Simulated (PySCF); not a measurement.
# One shape, several levels: GaBrClF (SMILES [F][Ga]([Cl])[Br])

Wanted: a comparison of 4 runs (HF/STO-3G, HF/def2-SVP, PBE0/def2-SVP, CCSD/6-311G**) of GaBrClF. 

The results are computed with PySCF 2.14.0.

**1. The structure to begin with**

GaBrClF: 4 atoms, total charge 0, spin state singlet. As SMILES, `[F][Ga]([Cl])[Br]`. Geometry: relaxed at PBE0-D4/def2-TZVP.

Bond lengths: F1–Ga2 1.735 Å, Ga2–Cl3 2.107 Å, Ga2–Br4 2.246 Å. Angles: F1–Ga2–Cl3 117.5°, F1–Ga2–Br4 118.6°, Cl3–Ga2–Br4 123.8°.

**2. Energy and gradient at HF/STO-3G (run 1)**

input.py reads:

```python
from pyscf import gto, scf

mol = gto.M(
    atom=[
    ('F', (-1.168700, -0.639800, 1.230800)),
    ('Ga', (-0.032500, -0.039300, 0.065300)),
    ('Cl', (1.990300, -0.577100, 0.310100)),
    ('Br', (-0.789000, 1.256300, -1.606200)),
],
    spin=0,
    verbose=4,
    basis='sto-3g',
    max_memory=1860,
)

mf = scf.RHF(mol)
mf.conv_tol = 1e-10
mf.kernel()
if not mf.converged:
    mf = mf.newton().run(mf.mo_coeff, mf.mo_occ)

etot = mf.e_tot
print('Final energy', etot)
grad = mf.nuc_grad_method().kernel()
dip = mf.dip_moment()
pop, q = mf.mulliken_pop()
```

Started as:

```bash
$ OMP_NUM_THREADS=1 python input.py
```

Standard output:

```text
PySCF version 2.14.0

[INPUT] num. atoms = 4
[INPUT] num. electrons = 92
[INPUT] charge = 0
[INPUT] spin (= nelec alpha-beta = 2S) = 0
[INPUT] symmetry False subgroup None
[INPUT] Mole.unit = angstrom
[INPUT] Symbol           X                Y                Z      unit          X                Y                Z       unit  Magmom
[INPUT]  1 F     -1.168700000000  -0.639800000000   1.230800000000 AA   -2.208522921779  -1.209046774497   2.325874914115 Bohr   0.0
[INPUT]  2 Ga    -0.032500000000  -0.039300000000   0.065300000000 AA   -0.061416099048  -0.074266236695   0.123399115934 Bohr   0.0
[INPUT]  3 Cl     1.990300000000  -0.577100000000   0.310100000000 AA    3.761121905722  -1.090560946486   0.586004071228 Bohr   0.0
[INPUT]  4 Br    -0.789000000000   1.256300000000  -1.606200000000 AA   -1.490993912282   2.374062930291  -3.035278101276 Bohr   0.0

nuclear repulsion = 628.175967974341
number of shells = 24
number of NR pGTOs = 150
number of NR cGTOs = 50
basis = sto-3g
ecp = {}

[... 43 lines left out ...]
converged SCF energy = -4998.31079843076
Final energy -4998.310798430757
[... 10 lines left out ...]
Dipole moment(X, Y, Z, Debye): -1.23907,  0.14887,  0.11063
[... 16 lines left out ...]
pop of  1 Ga 4px          0.54340
pop of  1 Ga 4py          0.43729
pop of  1 Ga 4pz          0.52000
pop of  1 Ga 3dxy         1.97300
pop of  1 Ga 3dyz         1.90820
pop of  1 Ga 3dz^2        1.98644
pop of  1 Ga 3dxz         1.97075
pop of  1 Ga 3dx2-y2      1.93919
pop of  2 Cl 1s           1.99997
pop of  2 Cl 2s           1.99892
pop of  2 Cl 3s           1.98972
pop of  2 Cl 2px          1.99201
pop of  2 Cl 2py          1.99832
pop of  2 Cl 2pz          1.99890
pop of  2 Cl 3px          1.54668
pop of  2 Cl 3py          1.89847
pop of  2 Cl 3pz          1.93715
pop of  3 Br 1s           2.00000
pop of  3 Br 2s           1.99979
pop of  3 Br 3s           1.99959
pop of  3 Br 4s           1.96295
pop of  3 Br 2px          1.99996
pop of  3 Br 2py          1.99991
pop of  3 Br 2pz          1.99988
pop of  3 Br 3px          1.99784
pop of  3 Br 3py          1.99529
pop of  3 Br 3pz          1.99341
pop of  3 Br 4px          1.87627
pop of  3 Br 4py          1.71781
pop of  3 Br 4pz          1.61181
pop of  3 Br 3dxy         1.99983
pop of  3 Br 3dyz         1.99934
pop of  3 Br 3dz^2        1.99977
pop of  3 Br 3dxz         1.99972
pop of  3 Br 3dx2-y2      1.99990
 ** Mulliken atomic charges  **
charge of    0F =     -0.26827
charge of    1Ga =      0.78147
charge of    2Cl =     -0.36015
charge of    3Br =     -0.15305
```

Run time: 8.4 s. Hardware: 1 thread of Intel Xeon at 2.50GHz (Skylake/Cascade Lake), shared host; peak memory 0.12 GiB.

**3. Energy and forces at HF/def2-SVP (run 2)**

job.py reads:

```python
# [F][Ga]([Cl])[Br]
from pyscf import gto

system = gto.M(
    atom='F -1.168700 -0.639800 1.230800; Ga -0.032500 -0.039300 0.065300; Cl 1.990300 -0.577100 0.310100; Br -0.789000 1.256300 -1.606200',
    verbose=4,
    max_memory=1860,
    basis='def2-svp',
)

calc0 = system.RHF()
calc0.conv_tol = 1e-10
calc0.kernel()
if not calc0.converged:
    calc0 = calc0.newton().run(calc0.mo_coeff, calc0.mo_occ)

e_tot = calc0.e_tot
print('Final energy', e_tot)
grad = calc0.nuc_grad_method().kernel()
calc0.analyze()
```

Started as:

```bash
$ OMP_NUM_THREADS=1 python job.py
```

Standard output:

```text
PySCF version 2.14.0

[INPUT] num. atoms = 4
[INPUT] num. electrons = 92
[INPUT] charge = 0
[INPUT] spin (= nelec alpha-beta = 2S) = 0
[INPUT] symmetry False subgroup None
[INPUT] Mole.unit = angstrom
[INPUT] Symbol           X                Y                Z      unit          X                Y                Z       unit  Magmom
[INPUT]  1 F     -1.168700000000  -0.639800000000   1.230800000000 AA   -2.208522921779  -1.209046774497   2.325874914115 Bohr   0.0
[INPUT]  2 Ga    -0.032500000000  -0.039300000000   0.065300000000 AA   -0.061416099048  -0.074266236695   0.123399115934 Bohr   0.0
[INPUT]  3 Cl     1.990300000000  -0.577100000000   0.310100000000 AA    3.761121905722  -1.090560946486   0.586004071228 Bohr   0.0
[INPUT]  4 Br    -0.789000000000   1.256300000000  -1.606200000000 AA   -1.490993912282   2.374062930291  -3.035278101276 Bohr   0.0

nuclear repulsion = 628.175967974341
number of shells = 38
number of NR pGTOs = 208
number of NR cGTOs = 96
basis = def2-svp
ecp = {}

[... 56 lines left out ...]
One-electron Energy =                -8294.210117284326770
[... 10 lines left out ...]
MO #6   energy= -58.5352441672578  occ= 2
[... 8 lines left out ...]
MO #15  energy= -8.04883740604384  occ= 2
[... 8 lines left out ...]
MO #24  energy= -4.58693734369499  occ= 2
[... 8 lines left out ...]
MO #33  energy= -1.30178632127004  occ= 2
[... 8 lines left out ...]
MO #42  energy= -0.510013704365228 occ= 2
[... 8 lines left out ...]
MO #51  energy= 0.202330110409503  occ= 0
[... 8 lines left out ...]
MO #60  energy= 0.662223783855844  occ= 0
[... 8 lines left out ...]
MO #69  energy= 1.03685346678334   occ= 0
[... 8 lines left out ...]
MO #78  energy= 1.59092329038182   occ= 0
[... 8 lines left out ...]
MO #87  energy= 3.4847455471943    occ= 0
[... 8 lines left out ...]
MO #96  energy= 4.14450812751817   occ= 0
[... 64 lines left out ...]
pop of  2 Cl 3dxz         0.00206
pop of  2 Cl 3dx2-y2      0.00483
pop of  3 Br 1s           2.00000
pop of  3 Br 2s           1.99995
pop of  3 Br 3s           1.99909
pop of  3 Br 4s           1.87122
pop of  3 Br 5s           0.00223
pop of  3 Br 2px          1.99999
pop of  3 Br 2py          1.99999
pop of  3 Br 2pz          1.99999
pop of  3 Br 3px          1.99995
pop of  3 Br 3py          1.99993
pop of  3 Br 3pz          1.99992
pop of  3 Br 4px          1.88218
pop of  3 Br 4py          1.77156
pop of  3 Br 4pz          1.69433
pop of  3 Br 5px          0.00043
pop of  3 Br 5py          0.00055
pop of  3 Br 5pz          0.00056
pop of  3 Br 3dxy         1.99999
pop of  3 Br 3dyz         1.99999
pop of  3 Br 3dz^2        1.99999
pop of  3 Br 3dxz         1.99999
pop of  3 Br 3dx2-y2      1.99999
pop of  3 Br 4dxy         0.00189
pop of  3 Br 4dyz         0.00591
pop of  3 Br 4dz^2        0.00329
pop of  3 Br 4dxz         0.00311
pop of  3 Br 4dx2-y2      0.00166
pop of  3 Br 5dxy         0.00001
pop of  3 Br 5dyz         0.00001
pop of  3 Br 5dz^2        0.00001
pop of  3 Br 5dxz         0.00001
pop of  3 Br 5dx2-y2      0.00001
 ** Mulliken atomic charges  **
charge of    0F =     -0.52870
charge of    1Ga =      1.03231
charge of    2Cl =     -0.26588
charge of    3Br =     -0.23774
Dipole moment(X, Y, Z, Debye):  0.51499,  0.51884, -0.88447
```

It took 33 s on 1 thread of Intel Xeon at 2.50GHz (Skylake/Cascade Lake), shared host; peak memory 0.2 GiB.

**4. Energy and gradient at PBE0/def2-SVP (run 3)**

calc.py reads:

```python
# [F][Ga]([Cl])[Br]
from pyscf import gto, dft

system = gto.Mole()
system.atom = '''
F       -1.168700      -0.639800       1.230800
Ga      -0.032500      -0.039300       0.065300
Cl       1.990300      -0.577100       0.310100
Br      -0.789000       1.256300      -1.606200
'''
system.verbose = 4
system.spin = 0
system.basis = 'def2-svp'
system.max_memory = 1860
system.build()

myscf = dft.RKS(system, xc='pbe0')
myscf.grids.level = 5
myscf.conv_tol = 1e-10
myscf.kernel()
if not myscf.converged:
    myscf = myscf.newton().run(myscf.mo_coeff, myscf.mo_occ)

e_tot = myscf.e_tot
print('E = %.10f Eh' % e_tot)
grad = myscf.nuc_grad_method().kernel()
dip = myscf.dip_moment()
pop, q = myscf.mulliken_pop()
```

Started as:

```bash
$ OMP_NUM_THREADS=1 python calc.py
```

Standard output:

```text
PySCF version 2.14.0

[INPUT] num. atoms = 4
[INPUT] num. electrons = 92
[INPUT] charge = 0
[INPUT] spin (= nelec alpha-beta = 2S) = 0
[INPUT] symmetry False subgroup None
[INPUT] Mole.unit = angstrom
[INPUT] Symbol           X                Y                Z      unit          X                Y                Z       unit  Magmom
[INPUT]  1 F     -1.168700000000  -0.639800000000   1.230800000000 AA   -2.208522921779  -1.209046774497   2.325874914115 Bohr   0.0
[INPUT]  2 Ga    -0.032500000000  -0.039300000000   0.065300000000 AA   -0.061416099048  -0.074266236695   0.123399115934 Bohr   0.0
[INPUT]  3 Cl     1.990300000000  -0.577100000000   0.310100000000 AA    3.761121905722  -1.090560946486   0.586004071228 Bohr   0.0
[INPUT]  4 Br    -0.789000000000   1.256300000000  -1.606200000000 AA   -1.490993912282   2.374062930291  -3.035278101276 Bohr   0.0

nuclear repulsion = 628.175967974341
number of shells = 38
number of NR pGTOs = 208
number of NR cGTOs = 96
basis = def2-svp
ecp = {}

[... 54 lines left out ...]
converged SCF energy = -5057.62956213001
[... 12 lines left out ...]
Dipole moment(X, Y, Z, Debye):  0.41983,  0.49066, -0.81874
[... 62 lines left out ...]
pop of  2 Cl 3dz^2        0.00229
pop of  2 Cl 3dxz         0.00288
pop of  2 Cl 3dx2-y2      0.00578
pop of  3 Br 1s           1.99993
pop of  3 Br 2s           1.99966
pop of  3 Br 3s           1.99240
pop of  3 Br 4s           1.44315
pop of  3 Br 5s           0.50633
pop of  3 Br 2px          1.99895
pop of  3 Br 2py          1.99890
pop of  3 Br 2pz          1.99886
pop of  3 Br 3px          1.99303
pop of  3 Br 3py          1.99241
pop of  3 Br 3pz          1.99203
pop of  3 Br 4px          0.83357
pop of  3 Br 4py          0.77802
pop of  3 Br 4pz          0.74899
pop of  3 Br 5px          1.03194
pop of  3 Br 5py          0.95428
pop of  3 Br 5pz          0.88757
pop of  3 Br 3dxy         1.63991
pop of  3 Br 3dyz         1.63942
pop of  3 Br 3dz^2        1.63932
pop of  3 Br 3dxz         1.63969
pop of  3 Br 3dx2-y2      1.63989
pop of  3 Br 4dxy         0.34843
pop of  3 Br 4dyz         0.34906
pop of  3 Br 4dz^2        0.34891
pop of  3 Br 4dxz         0.34864
pop of  3 Br 4dx2-y2      0.34841
pop of  3 Br 5dxy         0.01438
pop of  3 Br 5dyz         0.01871
pop of  3 Br 5dz^2        0.01621
pop of  3 Br 5dxz         0.01589
pop of  3 Br 5dx2-y2      0.01392
 ** Mulliken atomic charges  **
charge of    0F =     -0.38236
charge of    1Ga =      0.74426
charge of    2Cl =     -0.19110
charge of    3Br =     -0.17081
```

Run time: 69 s. Hardware: 1 thread of Intel Xeon at 2.50GHz (Skylake/Cascade Lake), shared host; peak memory 0.94 GiB.

**5. The energy at CCSD/6-311G(d,p) (run 4)**

input.py reads:

```python
from pyscf import gto, cc

system = gto.Mole()
system.atom = 'F -1.168700 -0.639800 1.230800; Ga -0.032500 -0.039300 0.065300; Cl 1.990300 -0.577100 0.310100; Br -0.789000 1.256300 -1.606200'
system.max_memory = 1860
system.spin = 0
system.basis = '6-311g**'
system.charge = 0
system.verbose = 4
system.build()

myscf = system.RHF()
myscf.conv_tol = 1e-10
myscf.kernel()
if not myscf.converged:
    myscf = myscf.newton().run(myscf.mo_coeff, myscf.mo_occ)

mycc = cc.CCSD(myscf, frozen=24)
mycc.kernel()
e_tot = mycc.e_tot
print('E = %.10f Eh' % e_tot)
myscf.analyze()
```

Started as:

```bash
$ OMP_NUM_THREADS=1 python input.py
```

Standard output:

```text
PySCF version 2.14.0

[INPUT] num. atoms = 4
[INPUT] num. electrons = 92
[INPUT] charge = 0
[INPUT] spin (= nelec alpha-beta = 2S) = 0
[INPUT] symmetry False subgroup None
[INPUT] Mole.unit = angstrom
[INPUT] Symbol           X                Y                Z      unit          X                Y                Z       unit  Magmom
[INPUT]  1 F     -1.168700000000  -0.639800000000   1.230800000000 AA   -2.208522921779  -1.209046774497   2.325874914115 Bohr   0.0
[INPUT]  2 Ga    -0.032500000000  -0.039300000000   0.065300000000 AA   -0.061416099048  -0.074266236695   0.123399115934 Bohr   0.0
[INPUT]  3 Cl     1.990300000000  -0.577100000000   0.310100000000 AA    3.761121905722  -1.090560946486   0.586004071228 Bohr   0.0
[INPUT]  4 Br    -0.789000000000   1.256300000000  -1.606200000000 AA   -1.490993912282   2.374062930291  -3.035278101276 Bohr   0.0

nuclear repulsion = 628.175967974341
number of shells = 56
number of NR pGTOs = 247
number of NR cGTOs = 132
basis = 6-311g**
ecp = {}

[... 78 lines left out ...]
DFT Exchange-Correlation Energy =     -201.044664686930901
[... 13 lines left out ...]
MO #12  energy= -26.2675469654405  occ= 2
[... 11 lines left out ...]
MO #24  energy= -4.59376407490996  occ= 2
[... 11 lines left out ...]
MO #36  energy= -1.10481519428713  occ= 2
[... 11 lines left out ...]
MO #48  energy= 0.0472325374502429 occ= 0
[... 11 lines left out ...]
MO #60  energy= 0.435376022602431  occ= 0
[... 11 lines left out ...]
MO #72  energy= 0.950532570025558  occ= 0
[... 11 lines left out ...]
MO #84  energy= 2.05702843201259   occ= 0
[... 11 lines left out ...]
MO #96  energy= 4.04096729536135   occ= 0
[... 11 lines left out ...]
MO #108 energy= 4.93864726659024   occ= 0
[... 11 lines left out ...]
MO #120 energy= 26.8260378387183   occ= 0
[... 11 lines left out ...]
MO #132 energy= 1028.29986283257   occ= 0
[... 100 lines left out ...]
pop of  3 Br 2pz          1.99974
pop of  3 Br 3px          1.99974
pop of  3 Br 3py          1.99972
pop of  3 Br 3pz          1.99971
pop of  3 Br 4px          1.88372
pop of  3 Br 4py          1.76903
pop of  3 Br 4pz          1.68858
pop of  3 Br 5px          0.00100
pop of  3 Br 5py          0.00103
pop of  3 Br 5pz          0.00139
pop of  3 Br 6px          0.00045
pop of  3 Br 6py          0.00051
pop of  3 Br 6pz          0.00059
pop of  3 Br 7px          0.00020
pop of  3 Br 7py          0.00026
pop of  3 Br 7pz          0.00038
pop of  3 Br 8px          0.00032
pop of  3 Br 8py          0.00034
pop of  3 Br 8pz          0.00037
pop of  3 Br 3dxy         1.99999
pop of  3 Br 3dyz         1.99999
pop of  3 Br 3dz^2        1.99999
pop of  3 Br 3dxz         1.99999
pop of  3 Br 3dx2-y2      1.99999
pop of  3 Br 4dxy         0.00170
pop of  3 Br 4dyz         0.00544
pop of  3 Br 4dz^2        0.00274
pop of  3 Br 4dxz         0.00283
pop of  3 Br 4dx2-y2      0.00135
pop of  3 Br 5dxy         0.00005
pop of  3 Br 5dyz         0.00014
pop of  3 Br 5dz^2        0.00007
pop of  3 Br 5dxz         0.00007
pop of  3 Br 5dx2-y2      0.00004
 ** Mulliken atomic charges  **
charge of    0F =     -0.54089
charge of    1Ga =      1.05725
charge of    2Cl =     -0.27986
charge of    3Br =     -0.23651
Dipole moment(X, Y, Z, Debye):  0.38630,  0.57795, -0.93598
```

Run time: 2.2 min. Hardware: 1 thread of Intel Xeon at 2.50GHz (Skylake/Cascade Lake), shared host; peak memory 1.5 GiB.

**6. Overview of the runs**

```tsv
run	level	integration grid	task	frozen core orbitals	energy (Eh)	dipole moment (D) of the reference	HOMO energy (eV)	LUMO energy (eV)	wall time
1	HF/STO-3G	–	gradient	–	-4998.310798	1.25	-8.89	4.31	8.4 s
2	HF/def2-SVP	–	gradient	–	-5053.980678	1.15	-12.16	1.57	33 s
3	PBE0/def2-SVP	5	gradient	–	-5057.629562	1.04	-9.10	-1.98	69 s
4	CCSD/6-311G**	–	energy	24	-5055.541765	1.17	-12.27	1.23	2.2 min
```

**7. Outcome**

```
                                           quantity           value
                                run 4: total energy  -5055.54177 Eh
        run 4: dipole moment (Hartree–Fock density)          1.17 D
         run 4: HOMO energy (Hartree–Fock orbitals)       -12.27 eV
         run 4: LUMO energy (Hartree–Fock orbitals)         1.23 eV
       run 4: HOMO–LUMO gap (Hartree–Fock orbitals)        13.50 eV
run 4: correlation energy (24 core orbitals frozen)      -829.0 mEh
                               run 4: T1 diagnostic           0.012
```

In words: Among the runs that give it from their own density at one geometry, the dipole moment runs from 1.04 D (PBE0/def2-SVP) to 1.25 D (HF/STO-3G). The two ends differ in method and basis. Among the like runs compared (one geometry, species and surroundings), the HOMO–LUMO gap runs from 7.12 eV (PBE0/def2-SVP) to 13.73 eV (HF/def2-SVP). Exact exchange widens orbital gaps. In run 1 the basis is minimal, so dipoles, gaps and forces are rough. All runs together took 4 min, the longest 2.2 min.
